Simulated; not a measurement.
# Ta3C2: a trial structure relaxed

Where does Ta3C2 go from the start given, anti-tetradymite type (R-3m, No. 166)?

Method: DFT PBE, scalar-relativistic, plane waves, PAW.

### 1 The starting structure

It takes space group R-3m (No. 166, trigonal). The conventional cell has a = 3.179 Å, b = 3.179 Å, c = 22.108 Å, α = 90.00°, β = 90.00°, γ = 120.00°. Around Ta (site symmetry -3m) lie 6 C at 2.35 Å. Ta (site symmetry 3m) has 3 C at 2.23 Å as nearest neighbours. Around C (site symmetry 3m) lie 6 Ta at 2.23 to 2.35 Å.

Coordinates:

```
CELL_PARAMETERS angstrom
1.58975 0.91784 7.36929
-1.58975 0.91784 7.36929
0.00000 -1.83568 7.36929
ATOMIC_POSITIONS crystal
Ta 0.00000 0.00000 0.00000
Ta 0.20950 0.20950 0.20950
Ta 0.79050 0.79050 0.79050
C 0.40000 0.40000 0.40000
C 0.60000 0.60000 0.60000
```

### 2 Probe: one point at the start

File input.yaml:

```yaml
crystal:
  lattice:
    - [1.589748079, 0.9178414813, 7.3692887548]
    - [-1.589748079, 0.9178414813, 7.3692887548]
    - [0.0, -1.8356829627, 7.3692887548]
  atoms:
    - { symbol: Ta, position: [0.0, 0.0, 0.0] }
    - { symbol: Ta, position: [0.2095, 0.2095, 0.2095] }
    - { symbol: Ta, position: [0.7905, 0.7905, 0.7905] }
    - { symbol: C, position: [0.4, 0.4, 0.4] }
    - { symbol: C, position: [0.6, 0.6, 0.6] }
basis:
  ecutwfc: 420
kpoints:
  mp_grid: { grid: [6, 6, 6] }
hamiltonian:
  xc: pbe
scf:
  occupations: { method: gaussian, width: 0.1 }
  lower_state_search: "off"
output:
  forces: true
  stress: true
  eigenvalues: true
```

On the command line:

```sh
$ dft run input.yaml --threads 1 --pin off --max-ram 2560MiB --backend cpu --events-out ev --progress --plain --runs-dir out
```

Standard output (excerpt; [...] marks lines left out):

```text
[...]
SCF converged after 7 iterations
Free energy (F): -30299.806265 eV
[...]
E sigma→0 (E₀):  -30299.802277 eV
Entropy (-TS):   -0.007976 eV (-1.595 meV/atom)
Fermi energy:    18.876084 eV
[...]
--- Forces (eV/Å), atoms counted from 1 ---
  atom   1  Ta     0.00000000    -0.00000000    -0.00000000
  atom   2  Ta     0.00000000    -0.00000000     6.62604944
  atom   3  Ta     0.00000000     0.00000000    -6.62604944
  atom   4  C      0.00000000     0.00000000    -1.82422067
  atom   5  C      0.00000000    -0.00000000     1.82422067
[...]
--- Stress (GPa, compression-positive) ---
       -5.324257       0.000000      -0.000000
        0.000000      -5.324257      -0.000000
       -0.000000      -0.000000      11.543781
  P = ⅓ Tr σ = 0.2984 GPa (2.984 kbar)
--- Band table (eV; the first three rows and the last of 32) ---
[...]
```

Run time: 2.3 s. Hardware: 1 thread of Intel Xeon 6975P-C (Granite Rapids), shared host; peak memory 0.4 GiB.

Read-out: pressure 0.3 GPa, largest force 6.63 eV/Å, gap on this mesh none (metal). With stress or forces this large, a rough relaxation on a coarse mesh goes ahead of the careful one.

### 3 Coarse relaxation

input.yaml, as its differences from that of step 2:

```diff
@@ -24 +24,6 @@
   eigenvalues: true
+relax:
+  adjacent_minimum: "off"
+  f_tol: 0.04
+  max_steps: 70
+  cell: { stress_tol: 0.4 }
```

On the command line:

```sh
$ dft run input.yaml --threads 1 --pin off --max-ram 2560MiB --backend cpu --events-out ev --progress --plain --runs-dir out
```

Standard output:

```text
Warning: RAYON_NUM_THREADS=1 ignored (pool sized by the plan → 1); use --threads N
basis.fft_grid_basis auto: the FFT boxes are laid along the combinations [[1, 0, -1], [0, 1, -1], [0, 0, 1]] of the cell's own vectors, 3.179, 3.179 and 7.594 Å long. The dense box has 24×24×54 points. Along the cell's own vectors, as sized, it would have 54×54×54, 5.06 times as many. Of the 12 symmetry operations that the crystal satisfies within crystal.symmetry.tolerance (time reversal apart; of a slab, those that keep its plane) the dense box along the cell's own vectors carries 12, and the one as laid loses 8 of those. basis.fft_grid_basis: typed keeps the cell's own vectors: state it where this run's energies or levels are differenced outside the engine with another run's, or held beside a run that keeps those vectors.
Engine: dft, x86_64-unknown-linux-gnu
Pseudopotentials: kind: paw
Pseudopotential: Ta, paw, valence charge 13, recommended cutoff 420 eV (normal), Ta.paw
Pseudopotential: C, paw, valence charge 4, recommended cutoff 420 eV (normal), C.paw
Functional definition: PBE
  parameter kappa = 0.804
  parameter beta = 0.06672455060314922
  exchange = pbe_x(kappa = kappa, mu = beta*pi^2/3)
  correlation = pbe_c(beta = beta)
Crystal: 5 atoms, lattice volume = 64.517 Å³
Basis set: ecut = 420 eV, 1279 PW (Γ), FFT grids on a1−a3, a2−a3, a3, exchange–correlation on 48×48×108 points (8 copies of the dense FFT grid, shifted against one another)
Bands: 29, of which v1, the nominal top of the filled ones, is band 24 counted from 1 (23 counted from 0)
Symmetry: 12 space group operations
Space group: R-3m (ITA 166), of the structure as read, at distance tolerance 4.0e-5 Å
k-points: 32 of 216
Non-local potential: Ta, projectors of the file, l = 0: 3, l = 1: 2, l = 2: 2, l = 3: 1
Non-local potential: C, projectors of the file, l = 0: 2, l = 1: 2, l = 2: 1
PAW form: soft (Blöchl's): semilocal exchange-correlation on the pseudo side does not see the compensation charge
PAW one-centre angular grid: Ta, 590 points (default); XC on 64 Gauss nodes
PAW one-centre angular grid: C, 110 points (default); XC on 64 Gauss nodes
Initial density: superposition of atomic densities (neutral atoms: chi_scale 0, normalization atom), corrected by the library's trained network
Initial wavefunctions: pseudopotential atomic-orbital guess
Functional: x = pbe(κ = 0.804, μ = 0.2195149727645171), c = pbe(β = 0.06672455060314922)
SCF iter   1: F=—  HF=-30299.830640 eV  |F-HF|=—  |Δ(HF+E_count)|=         —  Δρ=7.66e-3  dr2=2.54e-1  ethr=1.77e-3  ⟨swp⟩=4.9  Hψ=3823  notcnv=0
preconditioner: auto → Kerker (q_TF=auto, 2.588 Å⁻¹)  [metal: Δε(μ)=0.046 eV  Ē_g=7.101 eV  σ=0.100 eV  W_gap=0.25  n_scr=24 (ndim 8)  ℏωp=22.2 eV  f_vac=0.000  D(μ)=1.91/eV (n_scr^D=10)]
SCF iter   2: F=—  HF=-30299.813556 eV  |F-HF|=—  |Δ(HF+E_count)|=   1.71e-2  Δρ=4.27e-3  dr2=5.91e-2  ethr=5.41e-4  ⟨swp⟩=1.0  Hψ=1184  notcnv=0
SCF iter   3: F=—  HF=-30299.807006 eV  |F-HF|=—  |Δ(HF+E_count)|=   6.55e-3  Δρ=1.19e-3  dr2=3.65e-3  ethr=1.26e-4  ⟨swp⟩=1.2  Hψ=921  notcnv=0
SCF iter   4: F=—  HF=-30299.806283 eV  |F-HF|=—  |Δ(HF+E_count)|=   7.22e-4  Δρ=3.38e-4  dr2=1.13e-4  ethr=7.77e-6  ⟨swp⟩=2.1  Hψ=1150  notcnv=0  defer=1
SCF iter   5: F=—  HF=-30299.806269 eV  |F-HF|=—  |Δ(HF+E_count)|=   1.44e-5  Δρ=1.52e-4  dr2=2.03e-5  ethr=2.40e-7  ⟨swp⟩=2.0  Hψ=1277  notcnv=0  defer=1
SCF iter   6: F=—  HF=-30299.806265 eV  |F-HF|=—  |Δ(HF+E_count)|=   3.74e-6  Δρ=3.06e-5  dr2=4.49e-7  ethr=4.32e-8  ⟨swp⟩=2.0  Hψ=1266  notcnv=0  defer=2
SCF iter   7: F=-30299.806265 eV  HF=-30299.806265 eV  |F-HF|=1.71e-8  |Δ(HF+E_count)|=   2.28e-9  Δρ=6.04e-6  dr2=3.44e-8  ethr=2.13e-10  ⟨swp⟩=8.1  Hψ=3914  notcnv=0
SCF 1 converged in 7 iterations: F = -30299.806265 eV  dr2 = 3.44e-8
relax step   1: F+E_penalty+E_count = -30299.80626518 eV  Δ(F+E_penalty+E_count) = +0.000e0 eV  max|allowed force component| = 6.626e0 eV/Å  Δτ_max = 0.0000 Å  P = +0.298 GPa  Ω = 64.517 Å³  (7 SCF iters, dr2 threshold 1.00e-7 eV, accepted)
Crystal: 5 atoms, lattice volume = 64.901 Å³
Basis set: ecut = 420 eV, 1267 PW (Γ), FFT grids on a1−a3, a2−a3, a3, exchange–correlation on 48×48×108 points (8 copies of the dense FFT grid, shifted against one another)
Initial density: handed on by an earlier stage of this run
Initial wavefunctions: those handed on with the density
SCF iter   1: F=—  HF=-30301.950347 eV  |F-HF|=—  |Δ(HF+E_count)|=         —  Δρ=3.27e-2  dr2=3.60e0  ethr=3.10e-3  ⟨swp⟩=9.6  Hψ=4391  notcnv=0
preconditioner: auto → Kerker (q_TF=auto, 2.585 Å⁻¹)  [metal: Δε(μ)=0.038 eV  Ē_g=7.445 eV  σ=0.100 eV  W_gap=0.21  n_scr=24 (ndim 8)  ℏωp=22.1 eV  f_vac=0.000  D(μ)=1.31/eV (n_scr^D=4)]
SCF iter   2: F=—  HF=-30301.652734 eV  |F-HF|=—  |Δ(HF+E_count)|=   2.98e-1  Δρ=1.24e-2  dr2=5.74e-1  ethr=3.10e-3  ⟨swp⟩=2.6  Hψ=1405  notcnv=0  defer=25
preconditioner: auto → Resta (q_TF=auto, 2.585 Å⁻¹)  ε∞=10.0  [insulator: Δε(μ)=0.102 eV  Ē_g=7.357 eV  σ=0.100 eV  W_gap=0.52  n_scr=24 (ndim 8)  ℏωp=22.1 eV  f_vac=0.000  D(μ)=1.39/eV (n_scr^D=4)  ε∞_Penn≈10.0]
SCF iter   3: F=—  HF=-30301.587394 eV  |F-HF|=—  |Δ(HF+E_count)|=   6.53e-2  Δρ=3.77e-3  dr2=2.00e-2  ethr=1.22e-3  ⟨swp⟩=2.5  Hψ=1242  notcnv=0  defer=30
SCF iter   4: F=—  HF=-30301.582418 eV  |F-HF|=—  |Δ(HF+E_count)|=   4.98e-3  Δρ=8.36e-4  dr2=7.47e-4  ethr=4.25e-5  ⟨swp⟩=2.1  Hψ=1423  notcnv=0  defer=29
SCF iter   5: F=—  HF=-30301.582254 eV  |F-HF|=—  |Δ(HF+E_count)|=   1.64e-4  Δρ=1.07e-4  dr2=8.05e-6  ethr=1.59e-6  ⟨swp⟩=2.0  Hψ=1200  notcnv=0  defer=29
SCF iter   6: F=—  HF=-30301.582259 eV  |F-HF|=—  |Δ(HF+E_count)|=   4.30e-6  Δρ=2.47e-5  dr2=8.40e-7  ethr=1.06e-9  ⟨swp⟩=10.4  Hψ=4737  notcnv=0
SCF iter   7: F=-30301.582258 eV  HF=-30301.582258 eV  |F-HF|=2.64e-9  |Δ(HF+E_count)|=   1.07e-7  Δρ=4.17e-6  dr2=1.04e-8  ethr=1.06e-9  ⟨swp⟩=4.2  Hψ=2954  notcnv=0
SCF 2 converged in 7 iterations: F = -30301.582258 eV  dr2 = 1.04e-8
relax step   2: F+E_penalty+E_count = -30301.58225840 eV  Δ(F+E_penalty+E_count) = -1.776e0 eV  max|allowed force component| = 1.277e0 eV/Å  Δτ_max = 0.1949 Å  P = -3.956 GPa  Ω = 64.901 Å³  energy of the carried Pulay correction = -4.819e-4 eV  (7 SCF iters, dr2 threshold 5.00e-7 eV, accepted)
Crystal: 5 atoms, lattice volume = 63.572 Å³
Basis set: ecut = 420 eV, 1231 PW (Γ), FFT grids on a1−a3, a2−a3, a3, exchange–correlation on 48×48×108 points (8 copies of the dense FFT grid, shifted against one another)
iter 1 solved again at ethr=4.54e-4 eV; its pass at ethr=3.10e-3 eV (dr2=2.13e-1 eV) is discarded
SCF iter   1: F=—  HF=-30301.755631 eV  |F-HF|=—  |Δ(HF+E_count)|=         —  Δρ=1.11e-2  dr2=2.18e-1  ethr=4.54e-4  ⟨swp⟩=1.0  Hψ=5055  notcnv=0
preconditioner: auto → Kerker (q_TF=auto, 2.594 Å⁻¹)  [metal: Δε(μ)=0.056 eV  Ē_g=7.545 eV  σ=0.100 eV  W_gap=0.29  n_scr=24 (ndim 8)  ℏωp=22.3 eV  f_vac=0.000  D(μ)=1.53/eV (n_scr^D=4)]
SCF iter   2: F=—  HF=-30301.732633 eV  |F-HF|=—  |Δ(HF+E_count)|=   2.30e-2  Δρ=4.31e-3  dr2=3.64e-2  ethr=4.54e-4  ⟨swp⟩=1.7  Hψ=997  notcnv=0
SCF iter   3: F=—  HF=-30301.728019 eV  |F-HF|=—  |Δ(HF+E_count)|=   4.61e-3  Δρ=1.50e-3  dr2=3.60e-3  ethr=7.74e-5  ⟨swp⟩=1.7  Hψ=1000  notcnv=0
SCF iter   4: F=—  HF=-30301.727501 eV  |F-HF|=—  |Δ(HF+E_count)|=   5.18e-4  Δρ=5.53e-4  dr2=3.19e-4  ethr=7.66e-6  ⟨swp⟩=2.0  Hψ=1226  notcnv=0
SCF iter   5: F=—  HF=-30301.727425 eV  |F-HF|=—  |Δ(HF+E_count)|=   7.58e-5  Δρ=1.76e-4  dr2=2.05e-5  ethr=6.78e-7  ⟨swp⟩=2.0  Hψ=1280  notcnv=0
SCF iter   6: F=—  HF=-30301.727420 eV  |F-HF|=—  |Δ(HF+E_count)|=   5.02e-6  Δρ=5.73e-5  dr2=3.40e-6  ethr=4.36e-8  ⟨swp⟩=2.0  Hψ=1292  notcnv=0
SCF iter   7: F=-30301.727420 eV  HF=-30301.727420 eV  |F-HF|=1.88e-8  |Δ(HF+E_count)|=   5.93e-7  Δρ=6.69e-6  dr2=3.41e-8  ethr=1.06e-9  ⟨swp⟩=4.3  Hψ=4257  notcnv=0
SCF 3 converged in 7 iterations: F = -30301.727420 eV  dr2 = 3.41e-8
relax step   3: F+E_penalty+E_count = -30301.72741979 eV  Δ(F+E_penalty+E_count) = -1.452e-1 eV  max|allowed force component| = 8.506e-2 eV/Å  Δτ_max = 0.0666 Å  P = +3.330 GPa  Ω = 63.572 Å³  energy of the carried Pulay correction = +1.198e-3 eV  (7 SCF iters, dr2 threshold 5.00e-7 eV, accepted)
Crystal: 5 atoms, lattice volume = 64.156 Å³
Basis set: ecut = 420 eV, 1243 PW (Γ), FFT grids on a1−a3, a2−a3, a3, exchange–correlation on 48×48×108 points (8 copies of the dense FFT grid, shifted against one another)
iter 1 solved again at ethr=3.26e-6 eV; its pass at ethr=3.10e-3 eV (dr2=1.53e-3 eV) is discarded
SCF iter   1: F=—  HF=-30301.737202 eV  |F-HF|=—  |Δ(HF+E_count)|=         —  Δρ=1.33e-3  dr2=1.64e-3  ethr=3.26e-6  ⟨swp⟩=2.0  Hψ=5177  notcnv=0
preconditioner: auto → Kerker (q_TF=auto, 2.590 Å⁻¹)  [metal: Δε(μ)=0.106 eV  Ē_g=7.448 eV  σ=0.100 eV  W_gap=0.49  n_scr=24 (ndim 8)  ℏωp=22.2 eV  f_vac=0.000  D(μ)=1.62/eV (n_scr^D=4)]
SCF iter   2: F=—  HF=-30301.736901 eV  |F-HF|=—  |Δ(HF+E_count)|=   3.01e-4  Δρ=4.86e-4  dr2=2.32e-4  ethr=3.26e-6  ⟨swp⟩=2.0  Hψ=1246  notcnv=0
SCF iter   3: F=—  HF=-30301.736855 eV  |F-HF|=—  |Δ(HF+E_count)|=   4.65e-5  Δρ=1.68e-4  dr2=3.15e-5  ethr=4.94e-7  ⟨swp⟩=2.1  Hψ=1152  notcnv=0
SCF iter   4: F=—  HF=-30301.736847 eV  |F-HF|=—  |Δ(HF+E_count)|=   7.16e-6  Δρ=2.84e-5  dr2=1.03e-6  ethr=6.70e-8  ⟨swp⟩=2.3  Hψ=1415  notcnv=0
SCF iter   5: F=-30301.736847 eV  HF=-30301.736847 eV  |F-HF|=1.50e-8  |Δ(HF+E_count)|=   1.50e-7  Δρ=4.79e-6  dr2=2.37e-8  ethr=1.06e-9  ⟨swp⟩=5.4  Hψ=3690  notcnv=0
SCF 4 converged in 5 iterations: F = -30301.736847 eV  dr2 = 2.37e-8
relax step   4: F+E_penalty+E_count = -30301.73684725 eV  Δ(F+E_penalty+E_count) = -9.427e-3 eV  max|allowed force component| = 6.930e-2 eV/Å  Δτ_max = 0.0024 Å  P = +0.675 GPa  Ω = 64.156 Å³  energy of the carried Pulay correction = +4.547e-4 eV  (5 SCF iters, dr2 threshold 5.00e-7 eV, accepted)
Crystal: 5 atoms, lattice volume = 64.346 Å³
iter 1 solved again at ethr=2.57e-6 eV; its pass at ethr=3.10e-3 eV (dr2=1.21e-3 eV) is discarded
SCF iter   1: F=—  HF=-30301.737557 eV  |F-HF|=—  |Δ(HF+E_count)|=         —  Δρ=5.80e-4  dr2=1.17e-3  ethr=2.57e-6  ⟨swp⟩=2.5  Hψ=4634  notcnv=0
preconditioner: auto → Kerker (q_TF=auto, 2.589 Å⁻¹)  [metal: Δε(μ)=0.102 eV  Ē_g=7.440 eV  σ=0.100 eV  W_gap=0.49  n_scr=24 (ndim 8)  ℏωp=22.2 eV  f_vac=0.000  D(μ)=1.68/eV (n_scr^D=4)]
SCF iter   2: F=—  HF=-30301.737469 eV  |F-HF|=—  |Δ(HF+E_count)|=   8.75e-5  Δρ=2.69e-4  dr2=2.35e-4  ethr=2.49e-6  ⟨swp⟩=1.3  Hψ=947  notcnv=0
SCF iter   3: F=—  HF=-30301.737439 eV  |F-HF|=—  |Δ(HF+E_count)|=   3.06e-5  Δρ=1.00e-4  dr2=2.88e-5  ethr=4.99e-7  ⟨swp⟩=1.3  Hψ=959  notcnv=0
SCF iter   4: F=—  HF=-30301.737435 eV  |F-HF|=—  |Δ(HF+E_count)|=   4.16e-6  Δρ=4.33e-5  dr2=2.30e-6  ethr=6.13e-8  ⟨swp⟩=2.0  Hψ=1162  notcnv=0
SCF iter   5: F=-30301.737434 eV  HF=-30301.737434 eV  |F-HF|=1.08e-7  |Δ(HF+E_count)|=   5.90e-7  Δρ=1.60e-5  dr2=1.78e-7  ethr=1.06e-9  ⟨swp⟩=6.4  Hψ=3865  notcnv=0
SCF 5 converged in 5 iterations: F = -30301.737434 eV  dr2 = 1.78e-7
relax step   5: F+E_penalty+E_count = -30301.73743384 eV  Δ(F+E_penalty+E_count) = -5.866e-4 eV  max|allowed force component| = 1.061e-2 eV/Å  Δτ_max = 0.0041 Å  P = -0.035 GPa  Ω = 64.346 Å³  energy of the carried Pulay correction = +2.150e-4 eV  (5 SCF iters, dr2 threshold 5.00e-7 eV, accepted)
Initial wavefunctions: pseudopotential atomic-orbital guess (no wavefunctions were taken with the density)
iter 1 solved again at ethr=4.59e-8 eV; its pass at ethr=3.10e-3 eV (dr2=2.16e-5 eV) is discarded
SCF iter   1: F=—  HF=-30301.737281 eV  |F-HF|=—  |Δ(HF+E_count)|=         —  Δρ=1.52e-4  dr2=5.89e-7  ethr=4.59e-8  ⟨swp⟩=3.5  Hψ=6507  notcnv=0
preconditioner: auto → Kerker (q_TF=auto, 2.589 Å⁻¹)  [metal: Δε(μ)=0.099 eV  Ē_g=7.440 eV  σ=0.100 eV  W_gap=0.48  n_scr=24 (ndim 8)  ℏωp=22.2 eV  f_vac=0.000  D(μ)=1.69/eV (n_scr^D=4)]
SCF iter   2: F=—  HF=-30301.737300 eV  |F-HF|=—  |Δ(HF+E_count)|=   1.89e-5  Δρ=7.75e-5  dr2=1.82e-7  ethr=1.25e-9  ⟨swp⟩=2.0  Hψ=1100  notcnv=0
SCF iter   3: F=—  HF=-30301.737307 eV  |F-HF|=—  |Δ(HF+E_count)|=   7.38e-6  Δρ=3.24e-6  dr2=1.40e-8  ethr=3.87e-10  ⟨swp⟩=2.5  Hψ=1284  notcnv=0
SCF iter   4: F=-30301.737307 eV  HF=-30301.737307 eV  |F-HF|=1.47e-9  |Δ(HF+E_count)|=  5.93e-10  Δρ=1.22e-6  dr2=2.46e-9  ethr=6.81e-12  ⟨swp⟩=5.7  Hψ=3349  notcnv=0
SCF 6 converged in 4 iterations: F = -30301.737307 eV  dr2 = 2.46e-9
relax step   6: F+E_penalty+E_count = -30301.73730748 eV  Δ(F+E_penalty+E_count) = +1.264e-4 eV  max|allowed force component| = 1.030e-2 eV/Å  Δτ_max = 0.0000 Å  P = -0.015 GPa  Ω = 64.346 Å³  stress off target by 4.47e-2 GPa  SCF on the basis re-selected at this cell (its energy is not comparable with the rows above)  (4 SCF iters)
basis re-selected at this cell: Δ(F+E_penalty+E_count) = +1.264e-4 eV, ΔP = +0.020 GPa vs the last step (what re-selecting the basis moved, of the pressure what is left beyond the Pulay correction that the steps carried, after the strain that the cell walked since its last selection, with what the two solves' SCF thresholds leave and, on support functions, any second-order correction that the steps lacked; it is no measure of the basis error at this ecutwfc). This SCF's stress stands 4.47e-2 GPa from its target on what of the cell is left free (relax.cell.stress_tol is 4.00e-1 GPa) and its largest allowed force component is 1.03e-2 eV/Å (relax.f_tol is 4.00e-2 eV/Å): within both
SCF converged after 4 iterations
Free energy (F): -30301.737307 eV
Harris-Foulkes:  -30301.737307 eV  (|F-HF|=1.47e-9)
Internal energy: -30301.728880 eV  (E = F + TS)
E sigma→0 (E₀):  -30301.733094 eV
Entropy (-TS):   -0.008428 eV (-1.686 meV/atom)
Fermi energy:    18.939950 eV
--- Per-component energies (eV) ---
  E_band       = -269.538781
  E_kinetic    = 1277.055123
  E_local      = -1804.769813  (includes V_loc(G=0)·N_el)
  E_nonlocal   = 95.914405
  E_hartree    = 624.795503
  E_xc         = -754.026180
  E_vxc        = -734.650672  (∫ρ·V_xc dr)
  E_paw        = -25388.217104  (= ΣΔE_a)
  E_vpaw       = -352.678628  (= ΣTr[D̂ρ^β])
  E_aug_tail   = 0.000440  (compensation charges beyond the density's cutoff)
  E_ewald      = -4352.481253
  E_smearing   = -0.008428  (= −TS)
  E_closure    = 0.000000  (closes the sum)
  Σ components = -30301.737307   (vs F -30301.737307, Δ=0.00e0)
--- Forces (eV/Å), atoms counted from 1 ---
  atom   1  Ta     0.00000000     0.00000000     0.00000000
  atom   2  Ta    -0.00000000    -0.00000000     0.00988051
  atom   3  Ta     0.00000000     0.00000000    -0.00988051
  atom   4  C     -0.00000000    -0.00000000     0.01029928
  atom   5  C      0.00000000     0.00000000    -0.01029928
  max |Σ_I F_I| component: 3.47e-18 eV/Å
--- Stress (GPa, compression-positive) ---
       -0.044722       0.000000      -0.000000
        0.000000      -0.044722      -0.000000
       -0.000000      -0.000000       0.043231
  P = ⅓ Tr σ = -0.0154 GPa (-0.154 kbar)
--- Band table (eV; the first three rows and the last of 32) ---
  k-point 0: bands = ["-49.6789", "-49.2133", "-49.1820", "-16.4323", "-16.0218", "-16.0218", "-15.9728", "-15.5479", "-15.5479", "-15.4845", "-15.4845", "-15.4811", "4.9123", "7.0784", "10.7691", "14.0253", "14.0253", "14.1003", "15.8648", "15.8648", "16.2012", "18.3457", "18.3457", "18.3564", "19.5466", "19.5466", "19.8033", "19.8033", "20.4082"]
  k-point 1: bands = ["-49.6712", "-49.2043", "-49.1766", "-16.4050", "-16.1860", "-16.0549", "-15.9046", "-15.6693", "-15.6150", "-15.5832", "-15.5066", "-15.4906", "5.4875", "7.1222", "11.5555", "13.3113", "14.1157", "14.3095", "14.7709", "15.5353", "16.2416", "17.0381", "18.0630", "18.8605", "19.2863", "19.4820", "20.7021", "21.1972", "21.2305"]
  k-point 2: bands = ["-49.6558", "-49.1852", "-49.1669", "-16.4520", "-16.3581", "-16.1202", "-15.9330", "-15.8755", "-15.7482", "-15.6515", "-15.5519", "-15.5373", "6.6265", "7.2184", "12.0102", "12.9457", "13.7220", "14.2715", "14.4484", "15.5291", "15.5659", "16.5379", "17.7391", "19.2859", "20.2724", "20.9180", "20.9799", "21.7879", "22.0138"]
  k-point 31: bands = ["-49.6789", "-49.2142", "-49.1810", "-16.4882", "-16.0221", "-16.0221", "-15.8043", "-15.5949", "-15.5453", "-15.5453", "-15.4868", "-15.4868", "5.0939", "6.7186", "11.1965", "13.5775", "14.1161", "14.1161", "15.6465", "15.6465", "17.1880", "17.4457", "17.9920", "17.9920", "20.3594", "20.3594", "20.5433", "20.5433", "21.3282"]
--- Relaxed structure (5 steps of the walk, 5 accepted, 1 SCFs on fresh bases) ---
  F+E_penalty+E_count = -30301.73730748 eV   max|allowed force component| = 1.030e-2 eV/Å   (the final SCF, on the basis selected at the relaxed cell)
  cell:  # Å, volume = 64.3461 Å³
    - [1.578490337798159, 0.9113418214241299, 7.454999966643739]
    - [-1.578490337798159, 0.9113418214241299, 7.454999966643739]
    - [-6.498206154965653e-34, -1.8226836428988404, 7.454999966637557]
  atoms:
    - { symbol: Ta, position: [-1.176995184830636e-19, -1.1769951848306357e-19, -1.176995184772793e-19] }
    - { symbol: Ta, position: [0.2212631288698263, 0.2212631288698263, 0.22126312886982627] }
    - { symbol: Ta, position: [0.7787368711301735, 0.7787368711301735, 0.7787368711301735] }
    - { symbol: C, position: [0.39218031837235967, 0.39218031837235967, 0.3921803183723597] }
    - { symbol: C, position: [0.6078196816276403, 0.6078196816276403, 0.6078196816276403] }
```

Wall time 14 s (1 thread of Intel Xeon 6975P-C (Granite Rapids), shared host); peak memory 0.42 GiB.

Relaxation path:

```
step  energy from step 1 (eV/cell)  largest force component (eV/Å)  pressure (GPa)  volume (Å³)
   1                        0.0000                          6.6260            0.30        64.52
   2                       -1.7760                          1.2770           -3.96        64.90
   3                       -1.9212                          0.0851            3.33        63.57
   4                       -1.9306                          0.0693            0.67        64.16
   5                       -1.9312                          0.0106           -0.04        64.35
   6                       -1.9310                          0.0103           -0.02        64.35
```

Step 1 is the start. Step 6 repeats the geometry before it on a plane-wave basis chosen anew for that cell, so its energy need not be comparable with the rows above.

Lengths and angles in the start's conventional setting:

|  | before | after | change |
| --- | --- | --- | --- |
| a (Å) | 3.179 | 3.157 | -0.7 % |
| b (Å) | 3.179 | 3.157 | -0.7 % |
| c (Å) | 22.108 | 22.365 | +1.2 % |
| volume (Å³/atom) | 12.90 | 12.87 | -0.3 % |
| shortest distance (Å) | 2.229 | 2.177 | -2.3 % |
| space group (0.01 Å) | R-3m | R-3m | same |

Forces and stress were held to the start's 12 operations: a distortion of lower symmetry was not tested.

(Part 1 of 2 ends here.)
